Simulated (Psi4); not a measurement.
# BBrF2 (SMILES FB(F)Br): a chain of runs

We compute a geometry optimisation (M06-2X/STO-3G), then vibrational wavenumbers of BBrF2. 

The calculation is run with Psi4 1.11.

### 1 The molecule

The species is BBrF2 (4 atoms), meant as a singlet with charge 0. As SMILES, `FB(F)Br`. All atoms were displaced at random from a relaxed shape. The run starts from this shape.

Bond lengths: F1–B2 1.215 Å, B2–F3 1.421 Å, B2–Br4 1.843 Å. Angles: F1–B2–F3 125.6°, F1–B2–Br4 122.6°, F3–B2–Br4 111.4°.

### 2 A geometry optimisation at M06-2X/STO-3G (density fitting with def2-universal-jkfit) (run 1)

File input.in:

```
memory 1600 MB

molecule mol {
  0 1
  F     -0.27661433    -2.62746953    -0.18811279
  B     -0.12723715    -0.33749186    -0.13800292
  F     -2.20392144     1.36428400    -0.19077541
  Br     2.86428812     1.33189409     0.48482436
  units au
}

set {
  geom_maxiter 60
  df_basis_scf def2-universal-jkfit
}

energy_value, wavefunction = opt('m06-2x/STO-3G', return_wfn=True)
print_variables()
```

Command:

```bash
psi4 -n 1 input.in input.out
```

input.out:

```text
Psi4 1.11 release

gradient() will perform analytic gradient computation.

   => Loading Basis Set <=

    Name: STO-3G
    Role: ORBITAL
    Keyword: BASIS

         ---------------------------------------------------------
                                   SCF
                              RKS Reference
                        1 Threads,   1525 MiB Core
         ---------------------------------------------------------

  ==> Geometry <==

    Molecular point group: c1
    Full point group: C1

    Geometry (in Bohr), charge = 0, multiplicity = 1:

       Center              X                  Y                   Z               Mass
    ------------   -----------------  -----------------  -----------------  -----------------
         F           -1.664291561162    -3.232489203431    -0.419061178835    18.998403162730
         B           -1.514914381162    -0.942511533431    -0.368951308835    11.009305360000
         F           -3.591598671162     0.759264326569    -0.421723798835    18.998403162730
         BR           1.476610888838     0.726874416569     0.253875971165    78.918337600000

  Running in c1 symmetry.

  Rotational constants: A =      0.32158  B =      0.10340  C =      0.07827 [cm^-1]
  Rotational constants: A =   9640.71786  B =   3099.87047  C =   2346.40503 [MHz]
  Nuclear repulsion =  228.283109180971024

  Charge       = 0
  Multiplicity = 1
  Electrons    = 58
  Nalpha       = 29
  Nbeta        = 29

  ==> Algorithm <==

  SCF Algorithm Type is DF.
  DIIS enabled.
  MOM disabled.
  Fractional occupation disabled.
  Guess Type is SAD.
  Energy threshold   = 1.00e-08
  Density threshold  = 1.00e-08
  Integral threshold = 1.00e-12

  ==> Primary Basis <==

  Basis Set: STO-3G
    Blend: STO-3G
    Number of shells: 17
    Number of basis functions: 33
    Number of Cartesian functions: 34
    Spherical Harmonics?: true
    Max angular momentum: 2

  ==> DFT Potential <==

   => LibXC <=

    Version 7.1.2

   => Composite Functional: M06-2X <=

    Deriv               =              1
    GGA                 =           TRUE
    Meta                =           TRUE

    Exchange Hybrid     =           TRUE
    MP2 Hybrid          =          FALSE

   => Exchange Functionals <=

    1.0000   XC_HYB_MGGA_X_M06_2X

   => Exact (HF) Exchange <=

    0.5400               HF

   => Correlation Functionals <=

    1.0000   XC_MGGA_C_M06_2X

   => LibXC Density Thresholds  <==

    XC_MGGA_C_M06_2X:  1.00E-12
    XC_HYB_MGGA_X_M06_2X:  1.00E-15

   => Molecular Quadrature <=

    Radial Scheme          =       TREUTLER
    Pruning Scheme         =           NONE
    Nuclear Scheme         =       TREUTLER

    Blocking Scheme        =         OCTREE
    BS radius alpha        =              1
    Pruning alpha          =              1
    Radial Points          =             75
    Spherical Points       =            302
    Total Points           =          83083
    Total Blocks           =            690
    Max Points             =            255
    Max Functions          =             31
    Weights Tolerance      =       1.00E-15

   => Loading Basis Set <=

    Name: DEF2-UNIVERSAL-JKFIT
    Role: JKFIT
    Keyword: DF_BASIS_SCF

  ==> Integral Setup <==

  DFHelper Memory: AOs need 0.006 GiB; user supplied 0.989 GiB.
  SCF_SUBTYPE=INCORE selected. In-core MEM_DF algorithm will be used.
  Using in-core AOs.

  ==> MemDFJK: Density-Fitted J/K Matrices <==

    J tasked:                   Yes
    K tasked:                   Yes
    wK tasked:                   No
    Memory [MiB]:              1012
    Algorithm:                 Core
    Schwarz Cutoff:           1E-12
    Mask sparsity (%):       5.5096
    Fitting Condition:        1E-10

   => Auxiliary Basis Set <=

  Basis Set: DEF2-UNIVERSAL-JKFIT
    Blend: DEF2-UNIVERSAL-JKFIT
    Number of shells: 135
    Number of basis functions: 495
    Number of Cartesian functions: 646
    Spherical Harmonics?: true
    Max angular momentum: 5

  Cached 100.0% of DFT collocation blocks in 0.129 [GiB].

  Minimum eigenvalue in the overlap matrix is 2.7847494753E-01.
  Reciprocal condition number of the overlap matrix is 1.5023594546E-01.
    Using symmetric orthogonalization.

  ==> Pre-Iterations <==

  SCF Guess: Superposition of Atomic Densities via on-the-fly atomic UHF (no occupation information).

   -------------------------
    Irrep   Nso     Nmo
   -------------------------
     A         33      33
   -------------------------
    Total      33      33
   -------------------------

  ==> Iterations <==

                           Total Energy        Delta E     RMS |[F,P]|

   @DF-RKS iter SAD: -2765.56256639218691   -2.76556e+03   0.00000e+00
   @DF-RKS iter   1: -2767.39383718239014   -1.83127e+00   1.18006e-02 DIIS/ADIIS
   @DF-RKS iter   2: -2767.45573540044143   -6.18982e-02   9.59659e-03 DIIS/ADIIS
   @DF-RKS iter   3: -2767.51948083048092   -6.37454e-02   1.14892e-03 DIIS/ADIIS
   @DF-RKS iter   4: -2767.52045779702667   -9.76967e-04   3.00698e-04 DIIS/ADIIS
   @DF-RKS iter   5: -2767.52052935780603   -7.15608e-05   5.90771e-05 DIIS
   @DF-RKS iter   6: -2767.52053213848239   -2.78068e-06   9.10307e-06 DIIS
   @DF-RKS iter   7: -2767.52053227290298   -1.34421e-07   1.73282e-06 DIIS
   @DF-RKS iter   8: -2767.52053227800889   -5.10590e-09   1.62752e-07 DIIS
   @DF-RKS iter   9: -2767.52053227804890   -4.00178e-11   1.74191e-08 DIIS
   @DF-RKS iter  10: -2767.52053227804754    1.36424e-12   2.04591e-09 DIIS
  Energy and wave function converged.

  ==> Post-Iterations <==

   Electrons on quadrature grid:
      Ntotal   =   57.9999798839 ; deviation = -2.012e-05

[... 27 lines left out ...]
    One-Electron Energy =               -4326.3880264299305054
[... 3 lines left out ...]
    VV10 Nonlocal Energy =                  0.0000000000000000
[... 17 lines left out ...]
 Dipole Z            :          0.3950488           -0.5261624           -0.1311135
[... 125 lines left out ...]
	   Step    Total Energy     Delta E     Max Force     RMS Force      Max Disp      RMS Disp   ~
[... 138 lines left out ...]
   @DF-RKS iter   0: -2767.54503622958737   -2.76755e+03   1.20032e-02
[... 3 lines left out ...]
   @DF-RKS iter   4: -2767.54556131632080   -1.34567e-05   4.22800e-05 DIIS
[... 3 lines left out ...]
   @DF-RKS iter   8: -2767.54556278698510   -1.42791e-10   3.10095e-08 DIIS
[... 14 lines left out ...]
  @DF-RKS Final Energy: -2767.54556278698601
[... 6 lines left out ...]
    DFT Exchange-Correlation Energy =     -55.1611593556273760
[... 17 lines left out ...]
 Dipole X            :          2.9738312           -3.3781246           -0.4042934
[... 89 lines left out ...]
	                                 ==> Convergence Check <==
[... 75 lines left out ...]
    Weights Tolerance      =       1.00E-15
[... 23 lines left out ...]
   @DF-RKS iter   2: -2767.54718324028954   -1.82772e-04   6.09207e-04 DIIS/ADIIS
[... 3 lines left out ...]
   @DF-RKS iter   6: -2767.54745352457257   -3.46745e-09   4.50782e-07 DIIS
[... 9 lines left out ...]
    Final Occupation by Irrep:
[... 11 lines left out ...]
    Two-Electron Energy =                1380.3189791648956088
[... 3 lines left out ...]
    Total Energy =                      -2767.5474535248172288
[... 58 lines left out ...]
    Weights Tolerance      =       1.00E-15
[... 54 lines left out ...]
	  Convergence Criteria     1.00e-06 *    3.00e-04 *             o    1.20e-03 *             o
[... 106 lines left out ...]
   @DF-RKS iter   1: -2767.53999205627406   -3.90580e-02   1.04717e-03 DIIS/ADIIS
[... 3 lines left out ...]
   @DF-RKS iter   5: -2767.54156066332689   -1.19459e-06   2.32535e-06 DIIS
[... 3 lines left out ...]
   @DF-RKS iter   9: -2767.54156067762506   -4.54747e-13   2.81472e-09 DIIS
[... 17 lines left out ...]
    Nuclear Repulsion Energy =            223.2709490852575698
[... 3 lines left out ...]
    Empirical Dispersion Energy =           0.0000000000000000
[... 17 lines left out ...]
 Dipole Y            :          1.4828350           -1.6201387           -0.1373036
[... 90 lines left out ...]
	Measures of convergence in internal coordinates in au.
[... 104 lines left out ...]
                           Total Energy        Delta E     RMS |[F,P]|
[... 4 lines left out ...]
   @DF-RKS iter   3: -2767.54575368866881   -7.70352e-05   7.73610e-05 DIIS
[... 3 lines left out ...]
   @DF-RKS iter   7: -2767.54575961165665   -3.47882e-10   1.18670e-07 DIIS
[... 14 lines left out ...]
  @DF-RKS Final Energy: -2767.54575961168166
[... 6 lines left out ...]
    DFT Exchange-Correlation Energy =     -55.1603491888205042
[... 17 lines left out ...]
 Dipole X            :          2.9995477           -3.3830878           -0.3835401
[... 89 lines left out ...]
	                                 ==> Convergence Check <==
[... 75 lines left out ...]
    Weights Tolerance      =       1.00E-15
[... 23 lines left out ...]
   @DF-RKS iter   2: -2767.54770304390559   -2.56958e-04   9.79261e-05 DIIS
[... 3 lines left out ...]
   @DF-RKS iter   6: -2767.54771816566881   -5.06589e-10   2.78074e-07 DIIS
[... 9 lines left out ...]
    Final Occupation by Irrep:
[... 11 lines left out ...]
    Two-Electron Energy =                1379.5209926316770179
[... 3 lines left out ...]
    Total Energy =                      -2767.5477181657615802
[... 58 lines left out ...]
    Weights Tolerance      =       1.00E-15
[... 54 lines left out ...]
	  Convergence Criteria     1.00e-06 *    3.00e-04 *             o    1.20e-03 *             o
[... 89 lines left out ...]
   @DF-RKS iter   1: -2767.54773988702800    1.15121e-03   5.06103e-05 DIIS
[... 3 lines left out ...]
   @DF-RKS iter   5: -2767.54774353259927   -1.18325e-09   1.91923e-07 DIIS
[... 3 lines left out ...]
  Energy and wave function converged.
[... 33 lines left out ...]
    One-Electron Energy =               -4313.9065447279999717
[... 3 lines left out ...]
    VV10 Nonlocal Energy =                  0.0000000000000000
[... 17 lines left out ...]
 Dipole Z            :          0.4988654           -0.5653071           -0.0664417
[... 2 lines left out ...]
 ------------------------------------------------------------------------------------

	total time  =          2 seconds =       0.03 minutes

         ------------------------------------------------------------
                                   SCF GRAD
         ------------------------------------------------------------

  ==> Geometry <==

    Molecular point group: c1
    Full point group: C1

    Geometry (in Bohr), charge = 0, multiplicity = 1:

       Center              X                  Y                   Z               Mass
    ------------   -----------------  -----------------  -----------------  -----------------
         F           -1.849425406596    -3.265665499896    -0.463855817542    18.998403162730
         B           -1.640182096934    -0.791882890854    -0.274337618051    11.009305360000
         F           -3.710320249001     0.578516025046    -0.464436905904    18.998403162730
         BR           1.567234672698     0.757360474817     0.261743298834    78.918337600000

  Nuclear repulsion =  221.915709168925275

   => Molecular Quadrature <=

    Radial Scheme          =       TREUTLER
    Pruning Scheme         =           NONE
    Nuclear Scheme         =       TREUTLER

    Blocking Scheme        =         OCTREE
    BS radius alpha        =              1
    Pruning alpha          =              1
    Radial Points          =             75
    Spherical Points       =            302
    Total Points           =          83115
    Total Blocks           =            697
    Max Points             =            256
    Max Functions          =             31
    Weights Tolerance      =       1.00E-15

  -Total Gradient:
     Atom            X                  Y                   Z
    ------   -----------------  -----------------  -----------------
       1       -0.000983882179    -0.000466843841    -0.000135297986
       2       -0.001404357515    -0.000588108838    -0.000295804845
       3       -0.001132406596    -0.000557869375    -0.000161117641
       4       -0.001093205276    -0.000626077694    -0.000172928426

	total time  =          1 seconds =       0.02 minutes

    			-----------------------------------------

    			 OPTKING 3.0: for geometry optimizations

    			        with contributions from

    			-----------------------------------------

	                            ===> Fragment 1 <==

	 Z (Atomic Numbers)          Masses                          Geom
	       9.000000            18.998403         -1.84942541 -3.26566550 -0.46385582
	       5.000000            11.009305         -1.64018210 -0.79188289 -0.27433762
	       9.000000            18.998403         -3.71032025  0.57851603 -0.46443691
	      35.000000            78.918338          1.56723467  0.75736047  0.26174330

	 - Coordinate -           - BOHR/RAD -       - ANG/DEG -
	 R(1,2)           =         2.489839           1.317566
	 R(2,3)           =         2.489900           1.317598
	 R(2,4)           =         3.602091           1.906145
[... 5 lines of this table left out ...]
	 O(4,2,1,3)       =        -0.000583          -0.033423

	        --- Internal Coordinate Step in ANG or DEG, aJ/ANG or AJ/DEG ---
	-------------------------------------------------------------------------------
	           Coordinate      Previous         Force          Change          New
	           ----------      --------        ------          ------        ------
	               R(1,2)       1.31757        0.00092        0.00006       1.31762
	               R(2,3)       1.31760        0.00015        0.00006       1.31766
	               R(2,4)       1.90614       -0.00023       -0.00010       1.90605
[... 5 lines of this table left out ...]
	           O(4,2,1,3)      -0.03342        0.00000        0.02956      -0.00387
	-------------------------------------------------------------------------------

	                                 ==> Convergence Check <==

	Measures of convergence in internal coordinates in au.

	Criteria marked as inactive (o), active & met (*), and active & unmet ( ).

	----------------------------------------------------------------------------------------------
	   Step    Total Energy     Delta E     Max Force     RMS Force      Max Disp      RMS Disp
	----------------------------------------------------------------------------------------------
	  Convergence Criteria     1.00e-06 *    3.00e-04 *             o    1.20e-03 *             o
	----------------------------------------------------------------------------------------------
	     7   -2767.54774353   -2.54e-05      2.45e-04 *    1.09e-04 o    1.05e-03 *    5.34e-04 o  ~
	----------------------------------------------------------------------------------------------

Next Geometry in Ang
	Fragment 1 (Ang)

	    F  -0.9792159560  -1.7282541797  -0.2456160990
	    B  -0.8676436551  -0.4192295157  -0.1449496721
	    F  -1.9631184951   0.3060242692  -0.2458081430
	   Br   0.8292852936   0.4012126866   0.1384779333

    Final optimized geometry and variables:
    Molecular point group: c1
    Full point group: C1

    Geometry (in Bohr), charge = 0, multiplicity = 1:

    F           -1.849425406596    -3.265665499896    -0.463855817542
    B           -1.640182096934    -0.791882890854    -0.274337618051
    F           -3.710320249001     0.578516025046    -0.464436905904
    BR           1.567234672698     0.757360474817     0.261743298834

  Variable Map:
  ----------------------------------------------------------------------------
  "CURRENT ENERGY"              =>   -2767.547743532644
  "CURRENT REFERENCE ENERGY"    =>   -2767.547743532644
  "DD SOLVATION ENERGY"         =>       0.000000000000
  "DFT FUNCTIONAL TOTAL ENERGY" =>   -2767.547743532644
  "DFT TOTAL ENERGY"            =>   -2767.547743532644
  "DFT VV10 ENERGY"             =>       0.000000000000
  "DFT XC ENERGY"               =>     -55.161606489775
  "GRID ELECTRONS ALPHA"        =>      29.000010806819
  "GRID ELECTRONS BETA"         =>      29.000010806819
  "GRID ELECTRONS TOTAL"        =>      58.000021613638
  "NUCLEAR REPULSION ENERGY"    =>     221.915709168925
  "ONE-ELECTRON ENERGY"         =>   -4313.906544728000
  "OPTIMIZATION ITERATIONS"     =>       7.000000000000
  "PCM POLARIZATION ENERGY"     =>       0.000000000000
  "PE ENERGY"                   =>       0.000000000000
  "SCF ITERATION ENERGY"        =>   -2767.547743532644
  "SCF ITERATIONS"              =>       8.000000000000
  "SCF TOTAL ENERGY"            =>   -2767.547743532644
  "TWO-ELECTRON ENERGY"         =>    1379.604698516205
  "XC GRID RADIAL POINTS"       =>      75.000000000000
  "XC GRID SPHERICAL POINTS"    =>     302.000000000000
  "XC GRID TOTAL POINTS"        =>   83115.000000000000

  Array Variable Map:
  ----------------------------------------------------------------------------
  "CURRENT DIPOLE"              =>      -0.396237291156 ... -0.066441708316 1 by 3
  "CURRENT GRADIENT"            =>      -0.000983882179 ... -0.000172928426 4 by 3
  "DFT TOTAL GRADIENT"          =>      -0.000983882179 ... -0.000172928426 4 by 3
  "SCF DIPOLE"                  =>      -0.396237291156 ... -0.066441708316 1 by 3
  "SCF TOTAL ENERGIES"          =>   -2767.548891098027 ... -2767.547743532644 1 by 9
  "SCF TOTAL GRADIENT"          =>      -0.000983882179 ... -0.000172928426 4 by 3

    Psi4 run time: 0:00:24.22

[set-up sections that repeat, and orbital energies of the middle runs, are left out above]
```

Standard output:

```text
Optimizer: Optimization complete!
```

It took 26 s on 1 thread of Intel Xeon Platinum 8259CL at 2.50GHz (Skylake/Cascade Lake), shared host; peak memory 0.39 GiB.

The path in brief:

```tsv
step	energy from the first frame kept (eV)	largest force (eV/Å)
0	0.0000	10.1609
1	-0.6811	2.8049
2	-0.7326	0.6393
3	-0.5722	2.2568
4	-0.6865	1.1144
5	-0.7398	0.1320
6	-0.7405	0.0798
```

After the run. Bond lengths: F1–B2 1.318 Å, B2–F3 1.318 Å, B2–Br4 1.906 Å. Angles: F1–B2–F3 118.1°, F1–B2–Br4 120.9°, F3–B2–Br4 121.0°.

### 3 The harmonic vibrations at M06-2X/STO-3G (density fitting with def2-universal-jkfit) (run 2)

File bbrf2.xyz:

```xyz
4
BBrF2
F     -0.244347    -1.407953    -0.123249
B     -0.133620    -0.098884    -0.022961
F     -1.229090     0.626300    -0.123557
Br     1.563672     0.720941     0.260721
```

File job.py:

```python
import psi4

psi4.set_memory(1600000000)
psi4.set_num_threads(1)
psi4.core.set_output_file('bbrf2.out', False)

with open('bbrf2.xyz') as f:
    atoms = ''.join(f.readlines()[2:])
geom = psi4.geometry('0 1\n' + atoms + '')

psi4.set_options({
    't': 298.15,
    'rotational_symmetry_number': 2,
    'df_basis_scf': 'def2-universal-jkfit',
})

energy_value, wavefunction = psi4.frequencies("m06-2x/STO-3G", return_wfn=True)
print('E =', round(energy_value, 9))
print('wavenumbers / cm^-1:', wavefunction.frequencies().np.round(1))
for k in ('ZPVE', 'ENTHALPY', 'GIBBS FREE ENERGY'):
    print(f'{k}: {psi4.variable(k):.8f} Eh')
```

Command:

```bash
python job.py
```

bbrf2.out, cut to the lines that bear on the results:

```text
[...]
  Running in c1 symmetry.
[...]
  Nuclear repulsion =  221.915690825420256
[...]
  Multiplicity = 1
[...]
  Nalpha       = 29
  Nbeta        = 29
[...]
    Number of basis functions: 33
[...]
   @DF-RKS iter   1: -2767.42098479883316   -1.95373e+00   1.17702e-02 ADIIS/DIIS
[...]
   @DF-RKS iter   9: -2767.54774389278600   -2.86491e-11   8.68400e-09 DIIS
[...]
  @DF-RKS Final Energy: -2767.54774389278600
   => Energetics <=
    Nuclear Repulsion Energy =            221.9190606555032730
    One-Electron Energy =               -4313.9131629643352426
    Two-Electron Energy =                1379.6079726352188572
    DFT Exchange-Correlation Energy =     -55.1616142191730816
    Empirical Dispersion Energy =           0.0000000000000000
    VV10 Nonlocal Energy =                  0.0000000000000000
    Total Energy =                      -2767.5477438927860021
[...]
  -Total Gradient:
     Atom            X                  Y                   Z
    ------   -----------------  -----------------  -----------------
       1       -0.000982158027    -0.000466857673    -0.000118778701
       2       -0.001431552813    -0.000566996122    -0.000335922234
       3       -0.001092159169    -0.000575684457    -0.000140429444
       4       -0.001108255064    -0.000629479974    -0.000165936854
[...]
  ==> Harmonic Vibrational Analysis <==
[...]
  Freq [cm^-1]                 339.7388            387.4046            587.0298
[...]
  IR activ [km/mol]             3.6070              0.1405             31.2895
[...]
  Freq [cm^-1]                 677.4488           1347.3164           1629.8550
[...]
  IR activ [km/mol]            46.3758             287.8084            188.0314
[...]
  Total E_0, Enthalpy at 0 [K]                                                        -2767.53642378 [Eh]
[...]
  Total H, Enthalpy at  298.15 [K]                                                    -2767.53165107 [Eh]
[...]
  Total G, Gibbs energy at  298.15 [K]                                                -2767.56404113 [Eh]
[...]
```

Standard output:

```text
Warning: used thermodynamics relations inappropriate for low-frequency modes: ['339.7388' '387.4046' '587.0298']
E = -2767.547743529
wavenumbers / cm^-1: [ 339.7  387.4  587.   677.4 1347.3 1629.9]
ZPVE: 0.01131974 Eh
ENTHALPY: -2767.53165107 Eh
GIBBS FREE ENERGY: -2767.56404113 Eh
```

Wall time 72 s (1 thread of Intel Xeon Platinum 8259CL at 2.50GHz (Skylake/Cascade Lake), shared host); peak memory 0.41 GiB.

(Continued in part 2 of 2.)
